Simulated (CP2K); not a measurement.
# CH5ClSSn (SMILES C[S][SnH2][Cl]): PM6

Aim: the vertical electron affinity of CH5ClSSn at PM6, from 2 runs. 

The calculation is run with CP2K 2026.2.

4 further runs of the same task are left out: 4 set aside as unsound or not needed.

## (1) Starting point

CH5ClSSn: 9 atoms, total charge 0, spin state singlet. As SMILES, `C[S][SnH2][Cl]`. The shape comes from GFN2-xTB, which is rough for such elements, and wasn't checked as a minimum. This is one conformer, not always the lowest.

Bond lengths: C1–S2 1.819 Å, S2–Sn3 2.415 Å, Sn3–Cl4 2.311 Å, C1–H5 1.085 Å, C1–H6 1.084 Å, C1–H7 1.085 Å, Sn3–H8 1.714 Å, Sn3–H9 1.727 Å. Some angles: C1–S2–Sn3 103.0°, S2–Sn3–Cl4 106.4°, S2–C1–H5 110.3°, S2–C1–H6 110.1°, S2–C1–H7 105.4°, S2–Sn3–H8 110.7°, S2–Sn3–H9 116.1°, Cl4–Sn3–H8 109.6°, Cl4–Sn3–H9 106.3°, H5–C1–H6 111.0°.

## (2) Energy and forces at PM6

The input, job.inp:

```
&GLOBAL
   PROJECT job
   RUN_TYPE ENERGY_FORCE
   PRINT_LEVEL MEDIUM
&END
&FORCE_EVAL
   METHOD QUICKSTEP
   &DFT
      &QS
         METHOD PM6
         EPS_DEFAULT 1.0E-10
         &SE
            &COULOMB
               CUTOFF [angstrom] 50
               RC_RANGE [angstrom] 0
            &END
            &EXCHANGE
               CUTOFF [angstrom] 50
               RC_RANGE [angstrom] 0
            &END
         &END
      &END
      &POISSON
         PERIODIC NONE
         POISSON_SOLVER ANALYTIC
      &END
      &SCF
         SCF_GUESS ATOMIC
         EPS_SCF 1.0E-06
         MAX_SCF 80
         ADDED_MOS 2
         &DIAGONALIZATION
            ALGORITHM STANDARD
         &END
         &MIXING
            METHOD DIRECT_P_MIXING
            ALPHA 0.4
         &END
      &END
      &PRINT
         &MOMENTS
            PERIODIC F
            REFERENCE COM
            MAX_MOMENT 1
         &END
         &MO ON
            ENERGIES T
            OCCUPATION_NUMBERS T
            NDIGITS 6
            &EACH
               QS_SCF 0
            &END
            ADD_LAST NUMERIC
         &END
         &HIRSHFELD OFF
         &END
      &END
   &END
   &SUBSYS
      &CELL
         ABC 12.8 14.6 14.2
         PERIODIC NONE
      &END
      &COORD
         C      6.311485     8.895675     5.695750
         S      7.697895     8.125535     6.585650
         Sn     6.653125     6.263615     7.714570
         Cl     5.006025     5.482995     6.294640
         H      5.741075     8.141795     5.163840
         H      5.681895     9.442955     6.388360
         H      6.767235     9.580835     4.988700
         H      7.793975     5.019165     8.011400
         H      5.871005     6.623255     9.211300
      &END
   &END
   &PRINT
      &FORCES ON
      &END
   &END
&END
```

The run is started by

```console
$ OMP_NUM_THREADS=1 cp2k.psmp -i job.inp > job.out 2>&1
```

What it wrote:

```text
CP2K| version string:                                       CP2K version 2026.2
[...]
 GLOBAL| Method name                                                        CP2K
[...]
 GLOBAL| Run type                                                   ENERGY_FORCE
[...]
                             - Atoms:                                          9
[...]
                             - Spherical basis functions:                     31
[...]
 Number of electrons:                                                         26
[...]
     1 P_Mix/Diag. 0.40E+00    0.0     0.59709161       -20.8652799998 -2.09E+01
[...]
    22 DIIS/Diag.  0.14E-06    0.0     0.00000087       -25.5101167199 -1.30E-12
  *** SCF run converged in    22 steps ***
  Core-core repulsion energy [eV]:                           1323.25534371920799
  Core Hamiltonian energy [eV]:                             -1079.46144616436959
  Two-electron integral energy [eV]:                        -1875.91895169327609
  Electronic energy [eV]:                                   -2017.42092201100741
  Total energy [eV]:                                         -694.16557829179965
  Atomic reference energy [eV]:                               693.40284174038686
  Heat of formation [kcal/mol]:                               -17.58912412057584
[...]
 SE_DIPOLE| Moment [Debye]         -0.24650378      -0.24129538      -2.23674418
 SE_DIPOLE| Derivative [a.u.]       0.00000000       0.00000000       0.00000000
 ENERGY| Total FORCE_EVAL ( QS ) energy [hartree]            -25.510116719938807
 FORCES| Atomic forces [hartree/bohr]
 FORCES|   Atom     x               y               z               |f|
 FORCES|      1  8.88254675E-03 -5.53182039E-03  7.46535116E-03   1.28542655E-02
 FORCES|      2  3.08652052E-03  2.08224607E-03  4.41698484E-04   3.74932730E-03
 FORCES|      3  1.06105010E-02 -8.33349259E-03  3.37133406E-02   3.63127961E-02
 FORCES|      4 -9.87648972E-03 -4.64202701E-03 -9.00608808E-03   1.41493140E-02
 FORCES|      5 -5.45464334E-03 -1.91899345E-03 -4.55569516E-03   7.36138765E-03
 FORCES|      6 -4.82096485E-03  3.28292564E-03  1.19986980E-03   5.95474520E-03
 FORCES|      7 -6.09892394E-04  5.66644073E-03 -6.24169355E-03   8.45217473E-03
 FORCES|      8 -4.46328281E-03  6.33119656E-03 -8.22301881E-03   1.12970342E-02
 FORCES|      9  2.64570487E-03  3.06352444E-03 -1.47937644E-02   1.53375488E-02
 FORCES| Sum    -8.46545056E-16 -1.97758476E-16  1.38777878E-16
 FORCES| Total atomic force                                       8.80344391E-16
[...]
```

Wall time 1.2 s (1 thread of AMD EPYC 7R43 (Zen 3), shared host); peak memory 0.18 GiB.

## (3) The doublet anion, same level

Changes to job.inp since step 2:

```diff
@@ -1,9 +1,8 @@
-&GLOBAL
-   PROJECT job
-   RUN_TYPE ENERGY_FORCE
-   PRINT_LEVEL MEDIUM
-&END
 &FORCE_EVAL
-   METHOD QUICKSTEP
+   METHOD Quickstep
    &DFT
+      CHARGE -1
+      MULTIPLICITY 2
+      UKS T
+      ! Quickstep
       &QS
@@ -26,2 +25,3 @@
       &END
+      ! self-consistent field
       &SCF
@@ -29,12 +29,13 @@
          EPS_SCF 1.0E-06
-         MAX_SCF 80
-         ADDED_MOS 2
-         &DIAGONALIZATION
-            ALGORITHM STANDARD
+         MAX_SCF 50
+         &OT ON
+            MINIMIZER DIIS
+            PRECONDITIONER FULL_ALL
          &END
-         &MIXING
-            METHOD DIRECT_P_MIXING
-            ALPHA 0.4
+         &OUTER_SCF
+            EPS_SCF 1.0E-06
+            MAX_SCF 10
          &END
       &END
+      ! extra output
       &PRINT
@@ -45,10 +46,6 @@
          &END
-         &MO ON
-            ENERGIES T
-            OCCUPATION_NUMBERS T
-            NDIGITS 6
-            &EACH
-               QS_SCF 0
-            &END
-            ADD_LAST NUMERIC
+         &MO_CUBES
+            NLUMO 3
+            NHOMO -1
+            WRITE_CUBE F
          &END
@@ -59,4 +56,5 @@
    &SUBSYS
+      ! vacuum box
       &CELL
-         ABC 12.8 14.6 14.2
+         ABC [angstrom] 12.8 14.6 14.2
          PERIODIC NONE
@@ -80 +78,7 @@
 &END
+
+&GLOBAL
+   PROJECT_NAME job
+   RUN_TYPE ENERGY_FORCE
+   PRINT_LEVEL MEDIUM
+&END
```

The run is started by

```console
$ OMP_NUM_THREADS=1 cp2k.psmp -i job.inp -o job.out
```

What it wrote:

```text
CP2K| version string:                                       CP2K version 2026.2
[...]
 GLOBAL| Method name                                                        CP2K
[...]
 GLOBAL| Run type                                                   ENERGY_FORCE
[...]
                             - Atoms:                                          9
[...]
                             - Spherical basis functions:                     31
[...]
 Number of electrons:                                                         14
[...]
     1 OT DIIS     0.15E+00    0.0     0.12134655       -22.1903881919 -2.22E+01
[...]
     3 OT DIIS     0.15E+00    0.0     0.00000097       -25.5482877646 -1.25E-09
  *** SCF run converged in     3 steps ***
  Core-core repulsion energy [eV]:                           1323.25534371920799
  Core Hamiltonian energy [eV]:                             -1104.70155095603195
  Two-electron integral energy [eV]:                        -1827.51611600562092
  Electronic energy [eV]:                                   -2018.45960895884264
  Total energy [eV]:                                         -695.20426523963431
  Atomic reference energy [eV]:                               693.40284174038686
  Heat of formation [kcal/mol]:                               -41.54181606125346
[...]
 SE_DIPOLE| Moment [Debye]          0.86508014       1.60364579      -3.22854735
 SE_DIPOLE| Derivative [a.u.]       0.00000000       0.00000000       0.00000000
 *** WARNING in qs_scf_post_se.F:140 :: Printing of MO cube files not ***
 *** implemented for Semi-Empirical method.                           ***
 ENERGY| Total FORCE_EVAL ( QS ) energy [hartree]            -25.548287765716950
 FORCES| Atomic forces [hartree/bohr]
 FORCES|   Atom     x               y               z               |f|
 FORCES|      1  3.16360655E-03  2.13485475E-03  4.21875933E-04   3.83979043E-03
 FORCES|      2  2.40904268E-02  2.40776617E-02 -6.78784744E-03   3.47297759E-02
 FORCES|      3  1.22375772E-02 -2.77788185E-03  3.27128233E-02   3.50371764E-02
 FORCES|      4 -3.14335447E-02 -1.98902662E-02 -2.10138026E-02   4.27231825E-02
 FORCES|      5 -3.90644923E-03 -3.47904286E-03 -1.27400533E-03   5.38397385E-03
 FORCES|      6 -3.19413244E-03  4.42278099E-04  1.38178855E-03   3.50819491E-03
 FORCES|      7 -8.87494662E-04  3.61926160E-03 -4.10878502E-03   5.54696455E-03
 FORCES|      8 -2.23006317E-03 -1.42348073E-03  1.28596667E-03   2.94163040E-03
 FORCES|      9  2.16007365E-03 -2.70338458E-03 -2.61801409E-03   4.33914786E-03
 FORCES| Sum    -5.13478149E-16 -1.42247325E-16  0.00000000E+00
 FORCES| Total atomic force                                       5.32817146E-16
[...]
```

Wall time 4.2 s (1 thread of AMD EPYC 7R43 (Zen 3), shared host); peak memory 0.18 GiB.

## (4) Results

Level: PM6.

```
                                                   quantity           value
                             singlet CH5ClSSn: total energy    -25.51012 Eh
                            singlet CH5ClSSn: dipole moment          2.26 D
                              singlet CH5ClSSn: HOMO energy        -9.15 eV
                              singlet CH5ClSSn: LUMO energy        -0.80 eV
                            singlet CH5ClSSn: HOMO–LUMO gap         8.35 eV
singlet CH5ClSSn: heat of formation at this unrelaxed shape  -17.6 kcal/mol
                 singlet CH5ClSSn: largest force on an atom      1.867 eV/Å
                                doublet anion: total energy    -25.54829 Eh
   doublet anion: heat of formation at this unrelaxed shape  -41.5 kcal/mol
                    doublet anion: largest force on an atom      2.197 eV/Å
          vertical electron affinity (to the doublet anion)        1.039 eV
```

At fixed nuclei the extra electron is bound by 1.04 eV (100 kJ/mol). The largest force (singlet CH5ClSSn) is 1.87 eV/Å: the shape isn't a stationary point for this species at this level. A minimal valence basis can't be trusted even for the sign of an electron affinity.
